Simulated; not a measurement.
# MgCl3: one candidate structure, part 2 of 3

Aim: relax MgCl3 from this start, anti-Na3As type (P6_3/mmc, No. 194), and see where it ends.

DFT PBE, scalar-relativistic, plane waves, PAW.

## 4. The relaxation


Input file input.yaml:

```yaml
crystal:
  lattice:
    - [4.7784681396, 0.0, 0.0]
    - [-2.3892340698, 4.1382748001, 0.0]
    - [0.0, 0.0, 10.2694418525]
  atoms:
    - { symbol: Mg, position: [0.3333333333, 0.6666666667, 0.25] }
    - { symbol: Mg, position: [0.6666666667, 0.3333333333, 0.75] }
    - { symbol: Cl, position: [0.0, 0.0, 0.25] }
    - { symbol: Cl, position: [0.0, 0.0, 0.75] }
    - { symbol: Cl, position: [0.3333333333, 0.6666666667, 0.4824308856] }
    - { symbol: Cl, position: [0.6666666667, 0.3333333333, 0.9824308856] }
    - { symbol: Cl, position: [0.3333333333, 0.6666666667, 0.0175691144] }
    - { symbol: Cl, position: [0.6666666667, 0.3333333333, 0.5175691144] }
basis:
  ecutwfc: 420
kpoints:
  mp_grid: { grid: [12, 12, 4] }
hamiltonian:
  xc: pbe
scf:
  occupations: { method: gaussian, width: 0.1 }
output:
  forces: true
  stress: true
  eigenvalues: true
relax:
  adjacent_minimum: "off"
  f_tol: 0.01
  max_steps: 80
  cell: { stress_tol: 0.05 }
```

Started as:

```console
$ dft run input.yaml --threads 1 --pin off --max-ram 2560MiB --backend cpu --events-out ev --progress --plain --runs-dir out
```

What it wrote:

```text
Warning: RAYON_NUM_THREADS=1 ignored (pool sized by the plan → 1); use --threads N
Engine: dft, x86_64-unknown-linux-gnu
Pseudopotentials: kind: paw
Pseudopotential: Mg, paw, valence charge 10, recommended cutoff 420 eV (normal), Mg.paw
Pseudopotential: Cl, paw, valence charge 7, recommended cutoff 420 eV (normal), Cl.paw
Functional definition: PBE
  parameter kappa = 0.804
  parameter beta = 0.06672455060314922
  exchange = pbe_x(kappa = kappa, mu = beta*pi^2/3)
  correlation = pbe_c(beta = beta)
Crystal: 8 atoms, lattice volume = 203.074 Å³
Basis set: ecut = 420 eV, 3917 PW (Γ), exchange–correlation on 64×64×144 points (8 copies of the dense FFT grid, shifted against one another)
Bands: 39, of which v1, the nominal top of the filled ones, is band 31 counted from 1 (30 counted from 0)
Symmetry: 24 space group operations
Space group: P63/mmc (ITA 194), of the structure as read, at distance tolerance 5.9e-5 Å
k-points: 57 of 576
Non-local potential: Mg, projectors of the file, l = 0: 3, l = 1: 2, l = 2: 1
Non-local potential: Cl, projectors of the file, l = 0: 2, l = 1: 2, l = 2: 2
PAW form: soft (Blöchl's): semilocal exchange-correlation on the pseudo side does not see the compensation charge
PAW one-centre angular grid: Mg, 110 points (default); XC on 64 Gauss nodes
PAW one-centre angular grid: Cl, 110 points (default); XC on 64 Gauss nodes
Initial density: superposition of atomic densities (neutral atoms: chi_scale 0, normalization atom), corrected by the library's trained network
Initial wavefunctions: pseudopotential atomic-orbital guess
Functional: x = pbe(κ = 0.804, μ = 0.2195149727645171), c = pbe(β = 0.06672455060314922)
SCF iter   1: F=—  HF=-10332.219712 eV  |F-HF|=—  |Δ(HF+E_count)|=         —  Δρ=1.25e-3  dr2=4.39e-3  ethr=1.77e-3  ⟨swp⟩=8.0  Hψ=9919  notcnv=0  defer=71
preconditioner: auto → LDOS  [metal: Δε(μ)=0.005 eV  Ē_g=10.886 eV  σ=0.100 eV  W_gap=0.03  n_scr=36 (ndim 8)  ℏωp=17.7 eV  f_vac=0.071  D(μ)=5.82/eV (n_scr^D=36)  β→1.0]
SCF iter   2: F=—  HF=-10332.218519 eV  |F-HF|=—  |Δ(HF+E_count)|=   1.19e-3  Δρ=6.53e-4  dr2=1.09e-3  ethr=7.08e-6  ⟨swp⟩=2.0  Hψ=4257  notcnv=0  defer=99
SCF iter   3: F=—  HF=-10332.218274 eV  |F-HF|=—  |Δ(HF+E_count)|=   2.45e-4  Δρ=1.90e-4  dr2=9.78e-5  ethr=1.76e-6  ⟨swp⟩=2.0  Hψ=3205  notcnv=0  defer=99
SCF iter   4: F=—  HF=-10332.218398 eV  |F-HF|=—  |Δ(HF+E_count)|=   1.24e-4  Δρ=3.06e-5  dr2=2.29e-6  ethr=1.58e-7  ⟨swp⟩=2.0  Hψ=3124  notcnv=0  defer=99
iter 5 did not close the SCF: its close was put off for the readings that it lacked (scf_convergence_deferred on its scf_iter line)
SCF iter   5: F=-10332.218400 eV  HF=-10332.218400 eV  |F-HF|=6.18e-8  |Δ(HF+E_count)|=   1.82e-6  Δρ=6.83e-6  dr2=9.87e-8  ethr=3.69e-9  ⟨swp⟩=2.0  Hψ=3422  notcnv=0  defer=99
SCF iter   6: F=-10332.218400 eV  HF=-10332.218400 eV  |F-HF|=4.27e-10  |Δ(HF+E_count)|=   8.68e-8  Δρ=1.38e-6  dr2=4.15e-9  ethr=1.59e-10  ⟨swp⟩=9.6  Hψ=10478  notcnv=0
SCF 1 converged in 6 iterations: F = -10332.218400 eV  dr2 = 4.15e-9
relax step   1: F+E_penalty+E_count = -10332.21840036 eV  Δ(F+E_penalty+E_count) = +0.000e0 eV  max|allowed force component| = 3.077e-2 eV/Å  Δτ_max = 0.0000 Å  P = +0.054 GPa  Ω = 203.074 Å³  (6 SCF iters, dr2 threshold 1.00e-7 eV, accepted)
Crystal: 8 atoms, lattice volume = 204.145 Å³
Basis set: ecut = 420 eV, 3941 PW (Γ), exchange–correlation on 64×64×144 points (8 copies of the dense FFT grid, shifted against one another)
Initial density: handed on by an earlier stage of this run
Initial wavefunctions: those handed on with the density
iter 1 solved again at ethr=3.50e-7 eV; its pass at ethr=3.10e-3 eV (dr2=2.17e-4 eV) is discarded
SCF iter   1: F=—  HF=-10332.219558 eV  |F-HF|=—  |Δ(HF+E_count)|=         —  Δρ=4.22e-4  dr2=2.05e-4  ethr=3.50e-7  ⟨swp⟩=3.2  Hψ=10786  notcnv=0
preconditioner: auto → LDOS  [metal: Δε(μ)=0.005 eV  Ē_g=10.872 eV  σ=0.100 eV  W_gap=0.03  n_scr=36 (ndim 8)  ℏωp=17.6 eV  f_vac=0.076  D(μ)=5.90/eV (n_scr^D=36)  β→1.0]
SCF iter   2: F=—  HF=-10332.219566 eV  |F-HF|=—  |Δ(HF+E_count)|=   7.87e-6  Δρ=1.84e-4  dr2=8.24e-5  ethr=3.31e-7  ⟨swp⟩=2.0  Hψ=3905  notcnv=0
SCF iter   3: F=—  HF=-10332.219478 eV  |F-HF|=—  |Δ(HF+E_count)|=   8.78e-5  Δρ=4.15e-5  dr2=2.90e-6  ethr=1.33e-7  ⟨swp⟩=2.0  Hψ=3669  notcnv=0
SCF iter   4: F=—  HF=-10332.219639 eV  |F-HF|=—  |Δ(HF+E_count)|=   1.61e-4  Δρ=7.54e-6  dr2=1.19e-7  ethr=4.68e-9  ⟨swp⟩=2.0  Hψ=3304  notcnv=0
SCF iter   5: F=-10332.219639 eV  HF=-10332.219639 eV  |F-HF|=8.20e-9  |Δ(HF+E_count)|=   5.19e-8  Δρ=2.78e-6  dr2=1.82e-8  ethr=9.55e-11  ⟨swp⟩=6.5  Hψ=9208  notcnv=0
SCF 2 converged in 5 iterations: F = -10332.219639 eV  dr2 = 1.82e-8
relax step   2: F+E_penalty+E_count = -10332.21963907 eV  Δ(F+E_penalty+E_count) = -1.239e-3 eV  max|allowed force component| = 2.481e-2 eV/Å  Δτ_max = 0.0112 Å  P = +0.005 GPa  Ω = 204.145 Å³  energy of the carried Pulay correction = -1.521e-5 eV  (5 SCF iters, dr2 threshold 5.92e-8 eV, accepted)
Crystal: 8 atoms, lattice volume = 207.345 Å³
Basis set: ecut = 420 eV, 4013 PW (Γ), exchange–correlation on 64×64×144 points (8 copies of the dense FFT grid, shifted against one another)
iter 1 solved again at ethr=5.30e-6 eV; its pass at ethr=3.10e-3 eV (dr2=3.28e-3 eV) is discarded
SCF iter   1: F=—  HF=-10332.222609 eV  |F-HF|=—  |Δ(HF+E_count)|=         —  Δρ=1.72e-3  dr2=3.33e-3  ethr=5.30e-6  ⟨swp⟩=2.1  Hψ=11723  notcnv=0
preconditioner: auto → LDOS  [metal: Δε(μ)=0.006 eV  Ē_g=10.856 eV  σ=0.100 eV  W_gap=0.03  n_scr=36 (ndim 8)  ℏωp=17.5 eV  f_vac=0.081  D(μ)=6.18/eV (n_scr^D=36)  β→1.0]
SCF iter   2: F=—  HF=-10332.222723 eV  |F-HF|=—  |Δ(HF+E_count)|=   1.14e-4  Δρ=6.82e-4  dr2=1.13e-3  ethr=5.30e-6  ⟨swp⟩=2.0  Hψ=3659  notcnv=0
SCF iter   3: F=—  HF=-10332.222310 eV  |F-HF|=—  |Δ(HF+E_count)|=   4.13e-4  Δρ=1.84e-4  dr2=5.83e-5  ethr=1.81e-6  ⟨swp⟩=2.0  Hψ=3437  notcnv=0
SCF iter   4: F=—  HF=-10332.222170 eV  |F-HF|=—  |Δ(HF+E_count)|=   1.39e-4  Δρ=3.47e-5  dr2=2.70e-6  ethr=9.40e-8  ⟨swp⟩=2.0  Hψ=3514  notcnv=0
SCF iter   5: F=—  HF=-10332.222328 eV  |F-HF|=—  |Δ(HF+E_count)|=   1.57e-4  Δρ=1.06e-5  dr2=2.15e-7  ethr=4.35e-9  ⟨swp⟩=2.0  Hψ=3445  notcnv=0
SCF iter   6: F=-10332.222328 eV  HF=-10332.222328 eV  |F-HF|=3.64e-10  |Δ(HF+E_count)|=   1.27e-8  Δρ=1.99e-6  dr2=7.61e-9  ethr=6.20e-11  ⟨swp⟩=7.8  Hψ=10037  notcnv=0
SCF 3 converged in 6 iterations: F = -10332.222328 eV  dr2 = 7.61e-9
relax step   3: F+E_penalty+E_count = -10332.22232769 eV  Δ(F+E_penalty+E_count) = -2.689e-3 eV  max|allowed force component| = 5.678e-3 eV/Å  Δτ_max = 0.0470 Å  P = +0.003 GPa  Ω = 207.345 Å³  energy of the carried Pulay correction = -6.018e-5 eV  (6 SCF iters, dr2 threshold 3.85e-8 eV, accepted)
[... from here on, the SCF cycles and remarks between the steps are left out ...]
relax step   4: F+E_penalty+E_count = -10332.22346315 eV  Δ(F+E_penalty+E_count) = -1.135e-3 eV  max|allowed force component| = 6.949e-3 eV/Å  Δτ_max = 0.0307 Å  P = +0.005 GPa  Ω = 209.287 Å³  energy of the carried Pulay correction = -8.712e-5 eV  (6 SCF iters, dr2 threshold 3.55e-8 eV, accepted)
relax step   5: F+E_penalty+E_count = -10332.23525417 eV  Δ(F+E_penalty+E_count) = -1.179e-2 eV  max|allowed force component| = 3.066e-3 eV/Å  Δτ_max = 0.1197 Å  P = +0.009 GPa  Ω = 216.734 Å³  energy of the carried Pulay correction = -1.882e-4 eV  (7 SCF iters, dr2 threshold 3.48e-8 eV, accepted)
relax step   6: F+E_penalty+E_count = -10332.27577237 eV  Δ(F+E_penalty+E_count) = -4.052e-2 eV  max|allowed force component| = 1.269e-2 eV/Å  Δτ_max = 0.1132 Å  P = +0.039 GPa  Ω = 223.038 Å³  energy of the carried Pulay correction = -2.709e-4 eV  (7 SCF iters, dr2 threshold 3.52e-7 eV, accepted)
relax step   7: F+E_penalty+E_count = -10332.34187070 eV  Δ(F+E_penalty+E_count) = -6.610e-2 eV  max|allowed force component| = 7.073e-2 eV/Å  Δτ_max = 0.1014 Å  P = +0.071 GPa  Ω = 227.510 Å³  energy of the carried Pulay correction = -3.282e-4 eV  (7 SCF iters, dr2 threshold 8.00e-7 eV, accepted)
relax step   8: F+E_penalty+E_count = -10332.39244152 eV  Δ(F+E_penalty+E_count) = -5.057e-2 eV  max|allowed force component| = 1.984e-1 eV/Å  Δτ_max = 0.0397 Å  P = -0.412 GPa  Ω = 227.714 Å³  energy of the carried Pulay correction = -3.308e-4 eV  (6 SCF iters, dr2 threshold 8.00e-7 eV, accepted)
relax step   9: F+E_penalty+E_count = -10332.35148460 eV  Δ(F+E_penalty+E_count) = +4.096e-2 eV  max|allowed force component| = 4.752e-1 eV/Å  Δτ_max = 0.1397 Å  P = +1.089 GPa  Ω = 226.224 Å³  energy of the carried Pulay correction = -3.119e-4 eV  (8 SCF iters, dr2 threshold 8.00e-7 eV, rejected (line search))
relax step  10: F+E_penalty+E_count = -10332.41520794 eV  Δ(F+E_penalty+E_count) = -2.277e-2 eV  max|allowed force component| = 6.279e-2 eV/Å  Δτ_max = 0.0505 Å  P = -0.189 GPa  Ω = 228.218 Å³  energy of the carried Pulay correction = -3.372e-4 eV  (10 SCF iters, accepted)
relax step  11: F+E_penalty+E_count = -10332.41707401 eV  Δ(F+E_penalty+E_count) = -1.866e-3 eV  max|allowed force component| = 2.712e-3 eV/Å  Δτ_max = 0.0112 Å  P = +0.031 GPa  Ω = 227.219 Å³  energy of the carried Pulay correction = -3.245e-4 eV  (7 SCF iters, dr2 threshold 2.69e-7 eV, accepted)
relax step  12: F+E_penalty+E_count = -10332.40079174 eV  Δ(F+E_penalty+E_count) = +1.628e-2 eV  max|allowed force component| = 2.118e-3 eV/Å  Δτ_max = 0.0473 Å  P = -0.405 GPa  Ω = 232.146 Å³  energy of the carried Pulay correction = -3.863e-4 eV  (8 SCF iters, dr2 threshold 1.47e-8 eV, rejected (line search))
relax step  13: F+E_penalty+E_count = -10332.41715172 eV  Δ(F+E_penalty+E_count) = -7.771e-5 eV  max|allowed force component| = 1.131e-4 eV/Å  Δτ_max = 0.0024 Å  P = +0.003 GPa  Ω = 227.463 Å³  energy of the carried Pulay correction = -3.276e-4 eV  (10 SCF iters, accepted)
relax step  14: F+E_penalty+E_count = -10332.45189849 eV  Δ(F+E_penalty+E_count) = -3.475e-2 eV  max|allowed force component| = 2.116e-3 eV/Å  Δτ_max = 0.0000 Å  P = +0.202 GPa  Ω = 227.463 Å³  stress off target by 5.37e-1 GPa  SCF on the basis re-selected at this cell (its energy is not comparable with the rows above)  (6 SCF iters)
relax step  15: F+E_penalty+E_count = -10332.46000934 eV  Δ(F+E_penalty+E_count) = -8.111e-3 eV  max|allowed force component| = 1.009e-3 eV/Å  Δτ_max = 0.0239 Å  P = +0.094 GPa  Ω = 229.280 Å³  energy of the carried Pulay correction = -2.979e-5 eV  (7 SCF iters, dr2 threshold 7.22e-7 eV, accepted)
relax step  16: F+E_penalty+E_count = -10332.46251529 eV  Δ(F+E_penalty+E_count) = -2.506e-3 eV  max|allowed force component| = 4.883e-3 eV/Å  Δτ_max = 0.0221 Å  P = +0.029 GPa  Ω = 230.851 Å³  energy of the carried Pulay correction = -5.599e-5 eV  (7 SCF iters, dr2 threshold 1.66e-7 eV, accepted)
relax step  17: F+E_penalty+E_count = -10332.46253683 eV  Δ(F+E_penalty+E_count) = -2.153e-5 eV  max|allowed force component| = 5.540e-4 eV/Å  Δτ_max = 0.0006 Å  P = -0.000 GPa  Ω = 231.115 Å³  energy of the carried Pulay correction = -5.943e-5 eV  (6 SCF iters, dr2 threshold 6.41e-9 eV, accepted)
iter 1 solved again at ethr=5.05e-7 eV; its pass at ethr=3.10e-3 eV (dr2=3.13e-4 eV) is discarded
SCF iter   1: F=—  HF=-10332.462159 eV  |F-HF|=—  |Δ(HF+E_count)|=         —  Δρ=2.92e-5  dr2=1.36e-7  ethr=5.05e-7  ⟨swp⟩=3.1  Hψ=16328  notcnv=0
eigensolver tolerance schedule: the retry pair's looser diagonalisation over-reported the residual by 2303.69 of it (diagonalisation noise at 0.60 of the residual, at the tolerance the schedule requests for it); recorded, not acted on — ethr = c·dr2/N_el stays at c = 1.0e-1
preconditioner: auto → LDOS  [metal: Δε(μ)=0.003 eV  Ē_g=11.072 eV  σ=0.100 eV  W_gap=0.02  n_scr=50 (ndim 8)  ℏωp=16.6 eV  f_vac=0.152  D(μ)=17.23/eV (n_scr^D=200)  β→1.0]
SCF iter   2: F=—  HF=-10332.462628 eV  |F-HF|=—  |Δ(HF+E_count)|=   4.69e-4  Δρ=5.09e-6  dr2=5.79e-8  ethr=2.19e-10  ⟨swp⟩=3.2  Hψ=5233  notcnv=0
SCF iter   3: F=—  HF=-10332.462627 eV  |F-HF|=—  |Δ(HF+E_count)|=   1.17e-7  Δρ=2.17e-6  dr2=8.17e-9  ethr=9.34e-11  ⟨swp⟩=2.0  Hψ=3886  notcnv=0
SCF iter   4: F=—  HF=-10332.462628 eV  |F-HF|=—  |Δ(HF+E_count)|=   1.22e-7  Δρ=8.33e-7  dr2=3.75e-9  ethr=1.32e-11  ⟨swp⟩=2.4  Hψ=3806  notcnv=0
SCF iter   5: F=—  HF=-10332.462628 eV  |F-HF|=—  |Δ(HF+E_count)|=   1.58e-9  Δρ=4.65e-7  dr2=1.25e-9  ethr=6.05e-12  ⟨swp⟩=2.0  Hψ=2909  notcnv=0
SCF iter   6: F=—  HF=-10332.462628 eV  |F-HF|=—  |Δ(HF+E_count)|=  1.36e-10  Δρ=2.91e-7  dr2=5.08e-10  ethr=2.01e-12  ⟨swp⟩=2.0  Hψ=3647  notcnv=0
SCF iter   7: F=-10332.462628 eV  HF=-10332.462628 eV  |F-HF|=7.28e-12  |Δ(HF+E_count)|=  1.18e-10  Δρ=9.70e-8  dr2=2.56e-11  ethr=1.00e-12  ⟨swp⟩=4.9  Hψ=9807  notcnv=0
SCF 18 converged in 7 iterations: F = -10332.462628 eV  dr2 = 2.56e-11
relax step  18: F+E_penalty+E_count = -10332.46262757 eV  Δ(F+E_penalty+E_count) = -9.074e-5 eV  max|allowed force component| = 5.716e-4 eV/Å  Δτ_max = 0.0000 Å  P = +0.000 GPa  Ω = 231.115 Å³  stress off target by 4.53e-4 GPa  SCF on the basis re-selected at this cell (its energy is not comparable with the rows above)  (7 SCF iters)
basis re-selected at this cell: Δ(F+E_penalty+E_count) = -9.074e-5 eV, ΔP = +0.001 GPa vs the last step (what re-selecting the basis moved, of the pressure what is left beyond the Pulay correction that the steps carried, after the strain that the cell walked since its last selection, with what the two solves' SCF thresholds leave and, on support functions, any second-order correction that the steps lacked; it is no measure of the basis error at this ecutwfc). This SCF's stress stands 4.53e-4 GPa from its target on what of the cell is left free (relax.cell.stress_tol is 5.00e-2 GPa) and its largest allowed force component is 5.72e-4 eV/Å (relax.f_tol is 1.00e-2 eV/Å): within both
SCF converged after 7 iterations
Free energy (F): -10332.462628 eV
Harris-Foulkes:  -10332.462628 eV  (|F-HF|=7.28e-12)
Internal energy: -10332.376475 eV  (E = F + TS)
E sigma→0 (E₀):  -10332.419551 eV
Entropy (-TS):   -0.086152 eV (-10.769 meV/atom)
Fermi energy:    0.289211 eV
--- Per-component energies (eV) ---
  E_band       = -982.734052
  E_kinetic    = 1113.068514
  E_local      = -5691.794391  (includes V_loc(G=0)·N_el)
  E_nonlocal   = 361.742876
  E_hartree    = 2036.479995
  E_xc         = -696.557780
  E_vxc        = -801.035079  (∫ρ·V_xc dr)
  E_paw        = -4540.345571  (= ΣΔE_a)
  E_vpaw       = -37.676656  (= ΣTr[D̂ρ^β])
  E_aug_tail   = 0.000537  (compensation charges beyond the density's cutoff)
  E_ewald      = -2914.970656
  E_smearing   = -0.086152  (= −TS)
  E_closure    = 0.000000  (closes the sum)
  Σ components = -10332.462628   (vs F -10332.462628, Δ=0.00e0)
--- Forces (eV/Å), atoms counted from 1 ---
  atom   1  Mg     0.00000000     0.00000000    -0.00000000
  atom   2  Mg    -0.00000000    -0.00000000     0.00000000
  atom   3  Cl     0.00000000     0.00000000    -0.00000000
  atom   4  Cl    -0.00000000    -0.00000000     0.00000000
  atom   5  Cl     0.00000000     0.00000000    -0.00057164
  atom   6  Cl    -0.00000000    -0.00000000    -0.00057164
  atom   7  Cl    -0.00000000     0.00000000     0.00057164
  atom   8  Cl     0.00000000    -0.00000000     0.00057164
  max |Σ_I F_I| component: 4.63e-18 eV/Å
--- Stress (GPa, compression-positive) ---
        0.000453       0.000000      -0.000000
       -0.000000       0.000453       0.000000
       -0.000000       0.000000       0.000098
  P = ⅓ Tr σ = 0.0003 GPa (0.003 kbar)
--- Band table (eV; the first three rows and the last of 57) ---
  k-point 0: bands = ["-74.0061", "-74.0061", "-40.7966", "-40.7966", "-40.7966", "-40.7966", "-40.6912", "-40.6912", "-13.7971", "-13.7590", "-12.8802", "-12.7785", "-12.3124", "-12.2534", "-2.1535", "-2.1356", "-2.1356", "-2.1250", "-2.1250", "-1.9790", "-1.8609", "-1.1661", "-0.7530", "-0.6278", "-0.6278", "-0.5510", "-0.5510", "-0.0743", "0.0463", "0.0463", "0.1223", "0.1223", "4.5785", "5.0966", "7.7061", "7.7061", "7.7213", "7.7213", "8.4560"]
  k-point 1: bands = ["-74.0061", "-74.0061", "-40.7966", "-40.7966", "-40.7966", "-40.7966", "-40.6912", "-40.6912", "-13.7918", "-13.7649", "-12.8661", "-12.7944", "-12.3025", "-12.2610", "-2.1423", "-2.1341", "-2.1341", "-2.1266", "-2.1266", "-2.0427", "-1.7502", "-1.3195", "-0.6175", "-0.6175", "-0.5894", "-0.5634", "-0.5634", "-0.1464", "0.0586", "0.0586", "0.1122", "0.1122", "4.6509", "5.0162", "7.7068", "7.7068", "7.7176", "7.7176", "8.3750"]
  k-point 2: bands = ["-74.0061", "-74.0061", "-40.7966", "-40.7966", "-40.7966", "-40.7966", "-40.6912", "-40.6912", "-13.7787", "-13.7787", "-12.8311", "-12.8311", "-12.2805", "-12.2805", "-2.1304", "-2.1304", "-2.1304", "-2.1304", "-2.1066", "-2.1066", "-1.5518", "-1.5518", "-0.5914", "-0.5914", "-0.5914", "-0.5914", "-0.3386", "-0.3386", "0.0864", "0.0864", "0.0864", "0.0864", "4.8296", "4.8296", "7.7108", "7.7108", "7.7108", "7.7108", "8.3937"]
  k-point 56: bands = ["-74.0061", "-74.0061", "-40.7970", "-40.7970", "-40.7968", "-40.7968", "-40.6912", "-40.6912", "-13.5843", "-13.5843", "-12.5951", "-12.5951", "-12.5454", "-12.5454", "-3.2131", "-3.2131", "-2.7982", "-2.7982", "-1.8693", "-1.8693", "-1.4740", "-1.4740", "-1.2332", "-1.2332", "-0.8330", "-0.8330", "-0.0469", "-0.0469", "0.0860", "0.0860", "0.3433", "0.3433", "7.2818", "7.2818", "7.5245", "7.5245", "8.5662", "8.5662", "9.0261"]
--- Relaxed structure (16 steps of the walk, 14 accepted, 2 SCFs on fresh bases) ---
  F+E_penalty+E_count = -10332.46262757 eV   max|allowed force component| = 5.716e-4 eV/Å   (the final SCF, on the basis selected at the relaxed cell)
  cell:  # Å, volume = 231.1147 Å³
    - [4.489868761238855, 8.41568287621882e-34, 0.0]
    - [-2.2449343806194273, 3.888340406891017, 0.0]
    - [0.0, 0.0, 13.238224253650346]
  atoms:
    - { symbol: Mg, position: [0.3333333333333333, 0.6666666666666666, 0.25] }
    - { symbol: Mg, position: [0.6666666666666666, 0.3333333333333333, 0.7499999999999999] }
    - { symbol: Cl, position: [-7.52119832116092e-33, 6.0812747743105206e-33, 0.25] }
    - { symbol: Cl, position: [4.670366772835559e-33, -1.132447602759831e-32, 0.7499999999999999] }
    - { symbol: Cl, position: [0.3333333333333333, 0.6666666666666666, 0.42656262842656545] }
    - { symbol: Cl, position: [0.6666666666666666, 0.3333333333333333, 0.9265626284265657] }
    - { symbol: Cl, position: [0.3333333333333333, 0.6666666666666666, 0.07343737157343447] }
    - { symbol: Cl, position: [0.6666666666666666, 0.3333333333333333, 0.5734373715734344] }
```

Run time: 4.2 min. Hardware: 1 thread of Intel Xeon 6975P-C (Granite Rapids), shared host; peak memory 0.7 GiB.

The steps of the relaxation:

```csv
step,E - E(step 1) (eV/cell),largest force component (eV/Å),pressure (GPa),volume (Å³)
1,0.0000,0.0308,0.05,203.07
2,-0.0012,0.0248,0.00,204.15
3,-0.0039,0.0057,0.00,207.35
4,-0.0051,0.0069,0.01,209.29
5,-0.0169,0.0031,0.01,216.73
6,-0.0574,0.0127,0.04,223.04
7,-0.1235,0.0707,0.07,227.51
8,-0.1740,0.1984,-0.41,227.71
9,-0.1331,0.4752,1.09,226.22
10,-0.1968,0.0628,-0.19,228.22
11,-0.1987,0.0027,0.03,227.22
12,-0.1824,0.0021,-0.40,232.15
13,-0.1988,0.0001,0.00,227.46
14,-0.2335,0.0021,0.20,227.46
15,-0.2416,0.0010,0.09,229.28
16,-0.2441,0.0049,0.03,230.85
17,-0.2441,0.0006,0.00,231.11
18,-0.2442,0.0006,0.00,231.11
```

Step 1 is the start. Steps 14, 18 each repeat the geometry before them on a plane-wave basis chosen anew, so the energy can jump there without any move. Steps 9, 12 were tried and not accepted.

|  | before | after | change |
| --- | --- | --- | --- |
| a (Å) | 4.778 | 4.490 | -6.0 % |
| b (Å) | 4.778 | 4.490 | -6.0 % |
| c (Å) | 10.269 | 13.238 | +28.9 % |
| volume (Å³/atom) | 25.38 | 28.89 | +13.8 % |
| shortest distance (Å) | 2.387 | 2.337 | -2.1 % |
| space group (0.01 Å) | P6_3/mmc | P6_3/mmc | same |

The run keeps the 24 symmetry operations of the start, so it could not have lowered the symmetry.

[end of part 2 of 3]
